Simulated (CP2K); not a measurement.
# GFN2-xTB run of SiH2BrO (SMILES O[SiH]Br)

Aim: the energy difference between two shapes of SiH2BrO at GFN2-xTB, from 2 runs. The job is set up through an ASE script.

The results are computed with CP2K 2026.2.

## (1) The molecule

SiH2BrO has 5 atoms, charge 0, and is taken as a doublet. As SMILES, `O[SiH]Br`. Geometry: relaxed at GFN2-xTB. This is one conformer, not always the lowest.

Bond lengths: O1–Si2 1.612 Å, Si2–Br3 2.245 Å, O1–H4 0.958 Å, Si2–H5 1.454 Å. Angles: O1–Si2–Br3 108.9°, O1–Si2–H5 112.4°, Br3–Si2–H5 105.9°, Si2–O1–H4 126.0°.

## (2) Energy and forces at GFN2-xTB

molecule.xyz

```xyz
5

O     -1.067800     0.160650    -0.599530
Si     0.424710     0.581290    -0.160490
Br     1.715530    -1.254580    -0.122820
H     -1.545000    -0.615670    -0.302880
H      0.472560     1.128300     1.185710
```

run.py

```python
import numpy as np
from ase.io import read
from ase.calculators.cp2k import CP2K

atoms = read("molecule.xyz")
atoms.set_cell([11.3, 10.4, 9.8])
atoms.center()
template = """
&FORCE_EVAL
  METHOD QS
  &DFT
    CHARGE 0
    MULTIPLICITY 2
    UNRESTRICTED_KOHN_SHAM T
    &QS
      METHOD XTB
      EPS_DEFAULT 1.0E-10
      &XTB
        GFN_TYPE TBLITE
        &TBLITE
          METHOD GFN2
        &END TBLITE
        CHECK_ATOMIC_CHARGES F
      &END XTB
    &END QS
    &POISSON
      PERIODIC NONE
      POISSON_SOLVER ANALYTIC
    &END POISSON
    &SCF
      SCF_GUESS ATOMIC
      EPS_SCF 1.0E-06
      MAX_SCF 150
      ADDED_MOS 4
      &DIAGONALIZATION
        ALGORITHM STANDARD
      &END DIAGONALIZATION
      &MIXING
        METHOD DIRECT_P_MIXING
        ALPHA 0.4
      &END MIXING
      &SMEAR ON
        METHOD FERMI_DIRAC
        ELECTRONIC_TEMPERATURE [K] 300
      &END SMEAR
    &END SCF
    &PRINT
      &MOMENTS
        PERIODIC F
        REFERENCE COM
        MAX_MOMENT 1
      &END MOMENTS
      &MO ON
        ENERGIES T
        OCCUPATION_NUMBERS T
        NDIGITS 6
        &EACH
          QS_SCF 0
        &END EACH
        ADD_LAST NUMERIC
      &END MO
      &HIRSHFELD OFF
      &END HIRSHFELD
    &END PRINT
  &END DFT
  &SUBSYS
  &END SUBSYS
&END FORCE_EVAL
"""
calc = CP2K(command="cp2k.psmp -s", label="gas", inp=template, basis_set=None, basis_set_file=None, potential_file=None, pseudo_potential=None, xc=None, cutoff=None, max_scf=None, charge=None, uks=False,
            force_eval_method=None, print_level="LOW", poisson_solver=None, stress_tensor=False)
atoms.calc = calc
print("E / eV:", round(atoms.get_potential_energy(), 6))
forces = atoms.get_forces()
print(np.array2string(forces, precision=5, suppress_small=True))
print("largest force / (eV/A): %.4f" % np.linalg.norm(forces, axis=1).max())
```

Run with:

```sh
$ OMP_NUM_THREADS=1 python run.py
```

Output:

```text
E / eV: -297.596679
[[-0.03359 -0.02285 -0.02339]
 [ 0.01337 -0.00868  0.06647]
 [-0.00568  0.0111  -0.00853]
 [ 0.01943  0.02209  0.00088]
 [ 0.00646 -0.00167 -0.03543]]
largest force / (eV/A): 0.0684
```

gas.out, cut to the lines that bear on the results:

```text
CP2K| version string:                                       CP2K version 2026.2
[...]
 GLOBAL| Method name                                                        CP2K
[...]
 GLOBAL| Run type                                                   ENERGY_FORCE
[...]
 *** WARNING in qs_kind_types.F:2330 :: Information provided in the input ***
 *** file regarding BASIS for KIND <O> will be ignored!                   ***
 *** WARNING in qs_kind_types.F:2330 :: Information provided in the input ***
 *** file regarding BASIS for KIND <Si> will be ignored!                  ***
 *** WARNING in qs_kind_types.F:2330 :: Information provided in the input ***
 *** file regarding BASIS for KIND <Br> will be ignored!                  ***
 *** WARNING in qs_kind_types.F:2330 :: Information provided in the input ***
 *** file regarding BASIS for KIND <H> will be ignored!                   ***
[...]
                             - Atoms:                                          5
[...]
                             - Spherical basis functions:                     24
[...]
 Number of electrons:                                                         10
[...]
  *** SCF run converged in    21 steps ***
[...]
  Fermi energy:                                                -0.32138290068319
[...]
 TB_DIPOLE| Moment [Debye]         -1.26660134       1.38225562       0.38963477
 TB_DIPOLE| Derivative [a.u.]       0.00000000       0.00000000       0.00000000
[...]
 ENERGY| Total FORCE_EVAL ( QS ) energy [hartree]            -10.936477209647951
[...]
```

Run time: 0.93 s. Hardware: 1 thread of Arm Neoverse V1, shared host.

## (3) The distorted shape

molecule.xyz

```xyz
5

O     -1.100901     0.130462    -0.617037
Si     0.590740     0.629461    -0.277953
Br     1.705894    -1.334130     0.042553
H     -1.556580    -0.589248    -0.456194
H      0.382848     1.090629     1.121945
```

job.py

```python
import numpy as np
from ase.io import read
from ase.calculators.cp2k import CP2K

atoms = read("molecule.xyz")
atoms.set_cell([11.3, 10.4, 9.7])
atoms.center()
template = """
&FORCE_EVAL
 METHOD Quickstep
 &DFT
  MULTIPLICITY 2
  SPIN_POLARIZED T
  &QS
   METHOD XTB
   EPS_DEFAULT 1.0E-10
   &XTB
    GFN_TYPE TBLITE
    &TBLITE
     METHOD GFN2
    &END TBLITE
    CHECK_ATOMIC_CHARGES F
   &END XTB
  &END QS
  &POISSON
   PERIODIC NONE
   POISSON_SOLVER ANALYTIC
  &END POISSON
  &SCF
   SCF_GUESS ATOMIC
   EPS_SCF 1.0E-06
   MAX_SCF 150
   ADDED_MOS 4
   &DIAGONALIZATION
    ALGORITHM STANDARD
   &END DIAGONALIZATION
   &MIXING
    METHOD DIRECT_P_MIXING
    ALPHA 0.4
   &END MIXING
   &SMEAR ON
    METHOD FERMI_DIRAC
    ELECTRONIC_TEMPERATURE [K] 300
   &END SMEAR
  &END SCF
  &PRINT
   &MOMENTS
    PERIODIC F
    REFERENCE COM
    MAX_MOMENT 1
   &END MOMENTS
   &MO ON
    ENERGIES T
    OCCUPATION_NUMBERS T
    NDIGITS 6
    &EACH
     QS_SCF 0
    &END EACH
    ADD_LAST NUMERIC
   &END MO
   &HIRSHFELD OFF
   &END HIRSHFELD
  &END PRINT
 &END DFT
 &SUBSYS
 &END SUBSYS
&END FORCE_EVAL
"""
calculator = CP2K(command="cp2k.psmp -s", label="gas", inp=template, basis_set=None, basis_set_file=None, potential_file=None, pseudo_potential=None, xc=None, cutoff=None, max_scf=None, charge=None, uks=False,
            force_eval_method=None, print_level="LOW", poisson_solver=None, stress_tensor=False)
atoms.calc = calculator
e = atoms.get_potential_energy()
f = atoms.get_forces()
print(f"energy = {e:.6f} eV")
print("forces (eV/angstrom):")
for s, v in zip(atoms.get_chemical_symbols(), f):
    print(f"{s:2s} {v[0]:10.5f} {v[1]:10.5f} {v[2]:10.5f}")
```

Run with:

```sh
$ OMP_NUM_THREADS=1 python job.py
```

Output:

```text
energy = -296.870209 eV
forces (eV/angstrom):
O     5.61878    6.04856   -0.87502
Si   -3.24612   -1.62729    0.53905
Br   -0.07657    0.35791   -0.17672
H    -2.61162   -4.90568    1.13391
H     0.31553    0.12651   -0.62123
```

gas.out, cut to the lines that bear on the results:

```text
CP2K| version string:                                       CP2K version 2026.2
[...]
 GLOBAL| Method name                                                        CP2K
[...]
 GLOBAL| Run type                                                   ENERGY_FORCE
[...]
 *** WARNING in qs_kind_types.F:2330 :: Information provided in the input ***
 *** file regarding BASIS for KIND <O> will be ignored!                   ***
 *** WARNING in qs_kind_types.F:2330 :: Information provided in the input ***
 *** file regarding BASIS for KIND <Si> will be ignored!                  ***
 *** WARNING in qs_kind_types.F:2330 :: Information provided in the input ***
 *** file regarding BASIS for KIND <Br> will be ignored!                  ***
 *** WARNING in qs_kind_types.F:2330 :: Information provided in the input ***
 *** file regarding BASIS for KIND <H> will be ignored!                   ***
[...]
                             - Atoms:                                          5
[...]
                             - Spherical basis functions:                     24
[...]
 Number of electrons:                                                         10
[...]
  *** SCF run converged in    23 steps ***
[...]
  Fermi energy:                                                -0.34695171757521
[...]
 TB_DIPOLE| Moment [Debye]         -0.03993615       1.88303308       0.14073274
 TB_DIPOLE| Derivative [a.u.]       0.00000000       0.00000000       0.00000000
[...]
 ENERGY| Total FORCE_EVAL ( QS ) energy [hartree]            -10.909779924362425
[...]
```

It took 0.91 s on 1 thread of Arm Neoverse V1, shared host.

## (4) Outcome

Level: GFN2-xTB.

| quantity | value |
| --- | --- |
| first shape: total energy | -10.93648 Eh |
| first shape: dipole moment (from atomic charges alone) | 1.91 D |
| first shape: HOMO energy (highest over α and β) | -9.02 eV |
| first shape: LUMO energy (lowest over α and β) | -8.47 eV |
| distorted shape: total energy | -10.90978 Eh |
| distorted shape: dipole moment (from atomic charges alone) | 1.89 D |
| distorted shape: HOMO energy (highest over α and β) | -9.69 eV |
| distorted shape: LUMO energy (lowest over α and β) | -9.19 eV |
| energy change with the atoms displaced | 0.726 eV |

With the atoms displaced the energy rises by 0.73 eV (70.1 kJ/mol). 
